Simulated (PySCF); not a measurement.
# CoCl₄−: ligand-field states, part 2 of 3

PySCF 2.14.0. Atoms count from 0.

## Step 5: Ligand-field states: state-averaged CASSCF (angle to the S4 axis at 60°)

The job: settings as JSON, then the geometry in Å.

```
{"job": {"kind": "lf", "basis": {"metal": "x2c-TZVPall", "ligand": "x2c-SVPall"}, "nevpt": true, "reuse": true}, "charge": -1, "metal": "Co", "open_shell": "d6"}
Co     0.000000     0.000000     0.000000
Cl     1.347219     1.347219     1.100000
Cl    -1.347219    -1.347219     1.100000
Cl    -1.347219     1.347219    -1.100000
Cl     1.347219    -1.347219    -1.100000
```

Method: state-averaged CASSCF of the metal d shell, SC-NEVPT2 on the averaged canonical orbitals, state-interaction spin-orbit coupling.

What it wrote:

```text
basis functions 120, electrons 96, active (6e, 5o)
start from the orbitals of the previous structure
stage 1: DIIS on the effective Fock matrix, level shift 0.30
cycle   1  E = -3233.0794696500  dE = -3.233e+03  max|g| = 2.417e+00
cycle   2  E = -3234.3871433467  dE = -1.308e+00  max|g| = 4.548e-01
cycle   3  E = -3234.5116372369  dE = -1.245e-01  max|g| = 9.680e-01
cycle   4  E = -3234.8508473787  dE = -3.392e-01  max|g| = 2.030e-01
cycle   5  E = -3234.7218883871  dE =  1.290e-01  max|g| = 2.734e-01
cycle   6  E = -3234.2645791376  dE =  4.573e-01  max|g| = 6.262e-01
cycle   7  E = -3233.5732530322  dE =  6.913e-01  max|g| = 9.413e-01
cycle   8  E = -3232.6802608470  dE =  8.930e-01  max|g| = 1.341e+00
cycle   9  E = -3232.2459692356  dE =  4.343e-01  max|g| = 1.541e+00
cycle  10  E = -3231.9671592880  dE =  2.788e-01  max|g| = 1.682e+00
cycle  11  E = -3231.8212429005  dE =  1.459e-01  max|g| = 1.755e+00
cycle  12  E = -3231.9285274588  dE = -1.073e-01  max|g| = 1.704e+00
cycle  13  E = -3231.9513295094  dE = -2.280e-02  max|g| = 1.691e+00
cycle  14  E = -3232.0552245983  dE = -1.039e-01  max|g| = 1.636e+00
cycle  15  E = -3231.5810432474  dE =  4.742e-01  max|g| = 1.842e+00
stage 2: quasi-Newton rotations from the point of smallest gradient
cycle  18  E = -3234.9045704584  dE = -5.372e-02  max|g| = 9.825e-02
cycle  19  E = -3234.9234975813  dE = -1.893e-02  max|g| = 1.125e-01
cycle  20  E = -3234.9490156916  dE = -2.552e-02  max|g| = 3.018e-02
cycle  21  E = -3234.9511292568  dE = -2.114e-03  max|g| = 8.791e-03
cycle  22  E = -3234.9512810633  dE = -1.518e-04  max|g| = 1.900e-03
cycle  23  E = -3234.9512894897  dE = -8.426e-06  max|g| = 5.630e-04
cycle  24  E = -3234.9512901229  dE = -6.333e-07  max|g| = 1.991e-04
cycle  25  E = -3234.9512902051  dE = -8.211e-08  max|g| = 3.809e-05
cycle  26  E = -3234.9512902102  dE = -5.128e-09  max|g| = 1.379e-05
cycle  27  E = -3234.9512902108  dE = -6.171e-10  max|g| = 4.711e-06
converged average energy = -3234.9512902108

 mult deg   label        CASSCF/cm-1   NEVPT2/cm-1
   5   1   5A1                 0.0           0.0
   5   1   5B1              1180.7        1338.5
   5   2   5E               3275.0        6957.1
   3   1   3A2             17282.3       10145.3
   5   1   5B2              6338.7       11642.9
   3   2   3E              19462.3       15984.9
   3   2   3E              20552.0       16293.9
   3   1   3A1             21761.5       20855.2
   3   1   3A2             22893.7       21113.7
   1   1   1B2             28030.9       21248.2
   3   1   3B1             21779.7       21261.4
   3   1   3B2             22994.4       21756.3
   1   1   1B1             28350.9       22365.2
   3   1   3B1             24710.8       22546.6
   3   1   3A1             26812.2       24303.9
   3   2   3E              24544.6       24735.9
   1   2   1E              30185.0       25372.6
   1   1   1A1             30102.4       25895.5
   3   2   3E              25653.4       26465.2
   3   1   3B1             28080.5       27195.4
   3   2   3E              27048.6       27806.1
   1   2   1E              30747.5       27810.9
   3   1   3A1             29594.0       28955.8
   3   2   3E              29311.1       29467.2
   1   1   1A1             32661.4       30538.7
   1   1   1B2             32291.0       30616.3
   3   1   3A2             28197.8       30978.1
   1   1   1B1             32525.3       31508.6
   3   1   3B1             35033.2       31876.8
   3   1   3B2             29418.1       32571.5
   3   1   3A2             31055.4       33163.5
   1   1   1A2             34124.3       33433.4
   1   1   1A1             36049.1       34830.6
   3   1   3A2             32113.9       34863.0
   3   1   3B2             33019.8       35182.7
   1   2   1E              35288.8       35373.9
   3   2   3E              32978.7       36093.7
   3   2   3E              33215.5       36157.1
   3   1   3A1             37139.9       36230.2
   1   1   1B1             40073.9       36723.6
   3   2   3E              38150.3       36925.1
   1   1   1B1             38717.6       37652.5
   1   2   1E              35895.7       37901.9
   3   1   3B2             39172.0       38717.4
   1   1   1A1             43233.7       40093.2
   1   1   1A1             40783.6       40266.6
   1   1   1B2             38829.5       42451.2
   1   2   1E              46468.5       43217.1
   1   1   1A2             40537.0       43975.9
   1   2   1E              49302.7       44834.2
   1   2   1E              42768.6       46939.8
   1   1   1B2             48310.4       46946.8
   1   1   1B2             51508.0       47628.7
   1   1   1B1             52014.8       48933.2
   1   1   1A2             52672.0       49519.5
   1   2   1E              53178.0       50309.6
   3   2   3E              57891.4       50932.7
   3   1   3A2             58698.0       51352.3
   1   1   1A1             47901.0       51842.4
   3   1   3B1             59798.1       53571.3

spin-orbit levels / cm-1
      0.00  x1  5A1 0.99
     13.28  x2  5A1 0.99
     52.60  x1  5A1 1.00
     52.98  x1  5A1 1.00
   1356.15  x1  5B1 0.99
   1356.29  x1  5B1 0.99
   1379.32  x2  5B1 0.99
   1387.30  x1  5B1 1.00
   6786.78  x2  5E 1.00
   6883.79  x1  5E 0.99
   6920.02  x1  5E 0.99
   7018.82  x2  5E 0.99
   7124.68  x1  5E 1.00
   7145.52  x1  5E 0.99
   7252.45  x2  5E 1.00
  10187.01  x1  3A2 0.99
  10195.75  x2  3A2 0.99
  11709.60  x1  5B2 0.99
  11710.30  x2  5B2 0.99
  11712.23  x1  5B2 0.99
  11712.25  x1  5B2 0.99
  15863.35  x1  3E 0.82 3E 0.15
  15982.19  x1  3E 0.54 3E 0.45
  16049.96  x2  3E 0.98
  16058.46  x1  3E 0.98
  16060.76  x1  3E 0.95 3E 0.04
  16130.24  x1  3E 0.54 3E 0.46
  16130.95  x1  3E 0.84 3E 0.16
  16376.03  x2  3E 0.97
  16591.40  x1  3E 0.93 3E 0.04
```

Run time: 8.4 s. Hardware: 1 thread of Arm Neoverse V1, shared host; peak memory 0.31 GiB.

Key values:

| quantity | value |
| --- | --- |
| spin-orbit constant ζ | 502 cm⁻¹ |

Powder susceptibility:

| T (K) | χT (cm³ K/mol) | μ(eff) |
| --- | --- | --- |
| 2 | 0.691 | 2.35 |
| 20 | 2.917 | 4.83 |
| 100 | 3.212 | 5.07 |
| 300 | 3.242 | 5.09 |

## Step 6: Ligand-field states: state-averaged CASSCF (angle to the S4 axis at 65°)

The job: settings as JSON, then the geometry in Å.

```
{"job": {"kind": "lf", "basis": {"metal": "x2c-TZVPall", "ligand": "x2c-SVPall"}, "nevpt": true, "reuse": true}, "charge": -1, "metal": "Co", "open_shell": "d6"}
Co     0.000000     0.000000     0.000000
Cl     1.409884     1.409884     0.929760
Cl    -1.409884    -1.409884     0.929760
Cl    -1.409884     1.409884    -0.929760
Cl     1.409884    -1.409884    -0.929760
```

Level: state-averaged CASSCF of the metal d shell, SC-NEVPT2 on the averaged canonical orbitals, state-interaction spin-orbit coupling.

What it wrote:

```text
basis functions 120, electrons 96, active (6e, 5o)
start from the orbitals of the previous structure
stage 1: DIIS on the effective Fock matrix, level shift 0.30
cycle   1  E = -3234.3320040129  dE = -3.234e+03  max|g| = 1.116e+00
cycle   2  E = -3234.7487119137  dE = -4.167e-01  max|g| = 2.822e-01
cycle   3  E = -3234.7425515423  dE =  6.160e-03  max|g| = 3.209e-01
cycle   4  E = -3234.6852354213  dE =  5.732e-02  max|g| = 3.430e-01
cycle   5  E = -3234.7042979945  dE = -1.906e-02  max|g| = 3.311e-01
cycle   6  E = -3234.7552311287  dE = -5.093e-02  max|g| = 2.176e-01
cycle   7  E = -3234.7936900183  dE = -3.846e-02  max|g| = 1.882e-01
cycle   8  E = -3234.8365980947  dE = -4.291e-02  max|g| = 1.794e-01
cycle   9  E = -3234.8969811340  dE = -6.038e-02  max|g| = 9.815e-02
cycle  10  E = -3234.8915671805  dE =  5.414e-03  max|g| = 1.140e-01
cycle  11  E = -3234.7465867954  dE =  1.450e-01  max|g| = 2.393e-01
cycle  12  E = -3234.6244724868  dE =  1.221e-01  max|g| = 3.156e-01
cycle  13  E = -3234.4481926849  dE =  1.763e-01  max|g| = 4.329e-01
cycle  14  E = -3234.3171878301  dE =  1.310e-01  max|g| = 5.084e-01
cycle  15  E = -3234.1810323598  dE =  1.362e-01  max|g| = 5.792e-01
stage 2: quasi-Newton rotations from the point of smallest gradient
cycle  17  E = -3234.9238166075  dE = -2.684e-02  max|g| = 1.296e-01
cycle  18  E = -3234.9244251552  dE = -6.085e-04  max|g| = 1.728e-01
cycle  19  E = -3234.9408119731  dE = -1.639e-02  max|g| = 9.316e-03
cycle  20  E = -3234.9410063956  dE = -1.944e-04  max|g| = 3.656e-03
cycle  21  E = -3234.9410338678  dE = -2.747e-05  max|g| = 6.566e-04
cycle  22  E = -3234.9410349749  dE = -1.107e-06  max|g| = 3.179e-04
cycle  23  E = -3234.9410351124  dE = -1.375e-07  max|g| = 6.977e-05
cycle  24  E = -3234.9410351195  dE = -7.151e-09  max|g| = 1.226e-05
cycle  25  E = -3234.9410351201  dE = -5.580e-10  max|g| = 2.892e-06
converged average energy = -3234.9410351201

 mult deg   label        CASSCF/cm-1   NEVPT2/cm-1
   5   1   5A1                 0.0           0.0
   5   1   5B1              2339.2        2711.8
   5   2   5E               2873.1        6219.0
   3   1   3A2             15738.1        6776.6
   3   2   3E              17756.1       12640.1
   5   1   5B2              9160.1       15645.4
   3   2   3E              20988.8       17436.0
   1   1   1B2             26846.3       18511.5
   3   1   3B1             20936.3       19347.8
   1   1   1B1             27426.4       19694.4
   3   1   3A1             21856.3       20704.9
   3   1   3B2             23551.3       22288.7
   3   1   3B1             24528.7       22579.5
   3   1   3A2             23852.1       22597.9
   3   2   3E              24938.6       23847.1
   1   2   1E              28832.9       23873.8
   1   1   1A1             29532.1       24697.1
   3   1   3A1             27257.7       24854.6
   1   2   1E              30959.4       26636.0
   3   1   3B1             28644.2       27441.8
   3   2   3E              25742.6       27694.8
   3   2   3E              28415.3       28010.3
   3   2   3E              28786.0       28693.2
   1   1   1A1             32233.4       29587.5
   3   1   3A1             30945.8       30022.6
   1   1   1B2             32544.9       30909.6
   3   1   3B1             35058.5       31576.4
   1   1   1B1             32796.3       31628.7
   1   1   1B1             38414.5       31775.1
   3   1   3A2             29372.4       32330.4
   1   1   1A1             35810.7       32979.7
   3   1   3B2             30954.0       34386.1
   1   1   1A2             34904.9       34710.2
   3   2   3E              33290.1       35083.4
   3   1   3A2             32165.0       35978.8
   3   1   3A2             33852.0       36070.5
   3   1   3B2             33778.1       36310.4
   1   2   1E              35452.7       37214.1
   3   2   3E              34335.6       37918.2
   1   2   1E              37780.0       38574.6
   3   2   3E              39276.5       39353.1
   3   1   3A1             39453.3       40229.1
   3   1   3B2             41414.1       42344.2
   1   1   1A2             39777.1       42447.4
   1   1   1A1             42540.1       42551.9
   1   1   1B1             40909.4       42979.3
   1   2   1E              46324.7       43761.3
   1   2   1E              48204.5       44158.3
   1   1   1A1             45474.4       44825.6
   1   1   1B2             41343.7       45875.3
   1   2   1E              43993.3       46120.1
   1   1   1B2             49173.6       48189.6
   1   1   1B1             52314.5       48725.1
   1   1   1B2             52382.4       49014.0
   1   1   1A2             54821.0       52119.2
   3   2   3E              58133.2       52434.6
   1   2   1E              54905.6       52539.3
   1   1   1A1             49264.0       52702.9
   3   1   3A2             59669.2       52712.3
   3   1   3B2             61180.2       55407.8

spin-orbit levels / cm-1
      0.00  x1  5A1 0.99
     17.48  x2  5A1 0.99
     69.48  x1  5A1 1.00
     69.65  x1  5A1 1.00
   2749.67  x1  5B1 0.99
   2749.79  x1  5B1 0.99
   2762.99  x2  5B1 0.99
   2767.82  x1  5B1 0.99
   6070.64  x2  5E 0.99
   6164.40  x1  5E 0.99
   6205.63  x1  5E 0.98
   6302.82  x2  5E 0.99
   6407.67  x1  5E 0.99
   6434.61  x1  5E 0.98
   6537.86  x2  5E 0.98
   6847.80  x1  3A2 0.98
   6865.16  x2  3A2 0.97
  12462.21  x1  3E 0.97
  12568.25  x1  3E 0.99
  12789.39  x2  3E 0.99
  12935.10  x1  3E 0.99
  12943.84  x1  3E 0.98
  15712.56  x1  5B2 0.99
  15714.45  x2  5B2 0.99
  15718.80  x1  5B2 0.99
  15719.03  x1  5B2 0.99
  17318.39  x1  3E 0.96
  17339.91  x1  3E 0.97
  17491.49  x2  3E 0.99
  17591.72  x1  3E 0.98
```

Wall time 8.1 s (1 thread of Arm Neoverse V1, shared host); peak memory 0.31 GiB.

In short:

| quantity | value |
| --- | --- |
| spin-orbit constant ζ | 503 cm⁻¹ |

Powder susceptibility:

| T (K) | χT (cm³ K/mol) | μ(eff) |
| --- | --- | --- |
| 2 | 0.530 | 2.06 |
| 20 | 2.805 | 4.74 |
| 100 | 3.227 | 5.08 |
| 300 | 3.269 | 5.11 |

## Step 7: Ligand-field states: state-averaged CASSCF (angle to the S4 axis at 72°)

The job: settings as JSON, then the geometry in Å.

```
{"job": {"kind": "lf", "basis": {"metal": "x2c-TZVPall", "ligand": "x2c-SVPall"}, "nevpt": true, "reuse": true}, "charge": -1, "metal": "Co", "open_shell": "d6"}
Co     0.000000     0.000000     0.000000
Cl     1.479497     1.479497     0.679837
Cl    -1.479497    -1.479497     0.679837
Cl    -1.479497     1.479497    -0.679837
Cl     1.479497    -1.479497    -0.679837
```

Level: state-averaged CASSCF of the metal d shell, SC-NEVPT2 on the averaged canonical orbitals, state-interaction spin-orbit coupling.

What it wrote:

```text
basis functions 120, electrons 96, active (6e, 5o)
start from the orbitals of the previous structure
stage 1: DIIS on the effective Fock matrix, level shift 0.30
cycle   1  E = -3233.7649530116  dE = -3.234e+03  max|g| = 1.322e+00
cycle   2  E = -3234.5467745314  dE = -7.818e-01  max|g| = 3.757e-01
cycle   3  E = -3234.8274335475  dE = -2.807e-01  max|g| = 3.639e-01
cycle   4  E = -3234.6342584927  dE =  1.932e-01  max|g| = 4.111e-01
cycle   5  E = -3234.6840935246  dE = -4.984e-02  max|g| = 3.492e-01
cycle   6  E = -3234.7946283004  dE = -1.105e-01  max|g| = 2.087e-01
cycle   7  E = -3234.8858534432  dE = -9.123e-02  max|g| = 1.605e-01
cycle   8  E = -3234.8800928708  dE =  5.761e-03  max|g| = 1.826e-01
cycle   9  E = -3234.9006689058  dE = -2.058e-02  max|g| = 6.582e-02
cycle  10  E = -3234.5571346758  dE =  3.435e-01  max|g| = 4.759e-01
cycle  11  E = -3233.2767603746  dE =  1.280e+00  max|g| = 1.131e+00
cycle  12  E = -3232.1407480324  dE =  1.136e+00  max|g| = 1.616e+00
cycle  13  E = -3231.5312743385  dE =  6.095e-01  max|g| = 1.878e+00
cycle  14  E = -3231.3055260869  dE =  2.257e-01  max|g| = 1.940e+00
cycle  15  E = -3231.2475952963  dE =  5.793e-02  max|g| = 1.932e+00
stage 2: quasi-Newton rotations from the point of smallest gradient
cycle  17  E = -3234.9134342913  dE = -1.277e-02  max|g| = 7.954e-02
cycle  18  E = -3234.9154493320  dE = -2.015e-03  max|g| = 1.016e-01
cycle  19  E = -3234.9202200459  dE = -4.771e-03  max|g| = 3.461e-03
cycle  20  E = -3234.9202686213  dE = -4.858e-05  max|g| = 1.588e-03
cycle  21  E = -3234.9202769952  dE = -8.374e-06  max|g| = 5.832e-04
cycle  22  E = -3234.9202774152  dE = -4.200e-07  max|g| = 1.330e-04
cycle  23  E = -3234.9202774688  dE = -5.360e-08  max|g| = 4.233e-05
cycle  24  E = -3234.9202774728  dE = -3.993e-09  max|g| = 1.532e-05
cycle  25  E = -3234.9202774732  dE = -3.783e-10  max|g| = 3.562e-06
converged average energy = -3234.9202774732

 mult deg   label        CASSCF/cm-1   NEVPT2/cm-1
   5   1   5A1                 0.0           0.0
   3   1   3A2             13328.9        1918.6
   5   1   5B1              3937.9        4709.2
   5   2   5E               2365.6        5311.6
   3   2   3E              14578.0        6570.2
   3   1   3B1             17684.1       12850.9
   1   1   1B2             24985.9       14394.3
   1   1   1B1             25859.7       15397.1
   3   2   3E              20616.6       16909.7
   1   2   1E              26072.9       18540.7
   3   1   3A1             21736.1       20255.3
   1   1   1A1             26788.2       20790.1
   5   1   5B2             13382.6       21482.2
   3   1   3B2             24227.1       23066.9
   3   2   3E              25218.5       23135.2
   3   1   3B1             25065.2       23777.4
   1   1   1A1             31240.6       24683.2
   3   1   3A2             25060.7       24800.9
   3   1   3A1             27701.5       25395.4
   1   2   1E              31164.1       25844.0
   3   2   3E              27786.8       26211.5
   3   2   3E              25748.5       27351.8
   3   1   3B1             29903.9       28649.9
   1   1   1B1             32405.5       29476.9
   3   2   3E              30576.9       29904.2
   1   1   1B1             36532.8       30162.7
   3   1   3A2             29175.8       31144.3
   1   1   1B2             32898.1       31274.2
   3   1   3A1             32749.7       31569.7
   3   1   3B1             35423.4       32025.9
   3   1   3B2             30398.9       32126.2
   1   1   1A1             36062.1       32733.7
   3   2   3E              33542.2       34005.5
   1   2   1E              34886.3       36217.9
   1   1   1A2             35347.2       36335.4
   1   2   1E              43955.1       37251.4
   3   1   3A2             36996.5       39685.3
   1   1   1A2             39360.3       40448.9
   3   1   3A2             35455.0       40946.6
   1   2   1E              40487.8       41345.0
   3   2   3E              36967.4       41758.7
   3   1   3B2             37394.9       42160.7
   3   2   3E              41599.6       43820.6
   1   1   1A1             45522.1       44358.8
   1   1   1B1             43353.9       44396.5
   3   1   3A1             43455.4       46569.3
   1   2   1E              47028.6       46569.9
   3   1   3B2             45148.8       47730.8
   1   1   1B2             44168.9       47809.9
   1   1   1B2             49478.9       49444.2
   1   1   1B1             53085.8       50137.8
   1   2   1E              48608.4       50899.9
   1   1   1A1             47843.1       52382.2
   1   1   1B2             55351.8       53842.9
   1   1   1A2             57718.6       55106.4
   3   1   3A2             61339.6       55205.8
   1   1   1A1             52694.1       55289.7
   3   2   3E              59376.8       55447.8
   1   2   1E              57183.6       55557.5
   3   1   3B2             62457.0       57114.1

spin-orbit levels / cm-1
      0.00  x1  5A1 0.92 3A2 0.07
     43.99  x2  5A1 0.94 3A2 0.05
    177.86  x1  5A1 0.99
    177.90  x1  5A1 0.99
   2182.24  x2  3A2 0.94 5A1 0.05
   2183.17  x1  3A2 0.91 5A1 0.07
   4743.90  x1  5B1 0.79 5E 0.21
   4756.12  x2  5B1 0.81 5E 0.19
   4822.32  x1  5B1 0.96
   4825.18  x1  5B1 0.96
   5244.39  x1  5E 0.88 3E 0.11
   5296.66  x2  5E 0.93 5B1 0.04
   5408.68  x1  5E 0.68 5B1 0.19 3E 0.12
   5449.13  x2  5E 0.76 5B1 0.13 3E 0.10
   5537.24  x1  5E 0.89 3E 0.09
   5578.69  x1  5E 0.89 3E 0.08
   5768.93  x2  5E 0.99
   6645.21  x1  3E 0.88 5E 0.11
   6756.70  x1  3E 0.87 5E 0.10
   7004.11  x2  3E 0.87 5E 0.11
   7122.92  x1  3E 0.90 5E 0.08
   7153.33  x1  3E 0.89 5E 0.08
  13043.63  x2  3B1 0.98
  13075.65  x1  3B1 0.98
  14634.30  x1  1B2 0.98
  15422.10  x1  1B1 0.89 3E 0.10
  17027.15  x1  3E 0.98
  17100.14  x2  3E 0.98
  17168.54  x1  3E 0.89 1B1 0.10
  17211.84  x1  3E 0.99
```

Run time: 8.2 s. Hardware: 1 thread of Arm Neoverse V1, shared host; peak memory 0.31 GiB.

Warnings kept with the result: strongly covalent, metal-shell active space is small for this complex.

Key values:

| quantity | value |
| --- | --- |
| spin-orbit constant ζ | 504 cm⁻¹ |

Powder susceptibility:

| T (K) | χT (cm³ K/mol) | μ(eff) |
| --- | --- | --- |
| 2 | 0.207 | 1.29 |
| 20 | 1.886 | 3.88 |
| 100 | 3.044 | 4.93 |
| 300 | 3.223 | 5.08 |

(Part 2 of 3 ends here.)
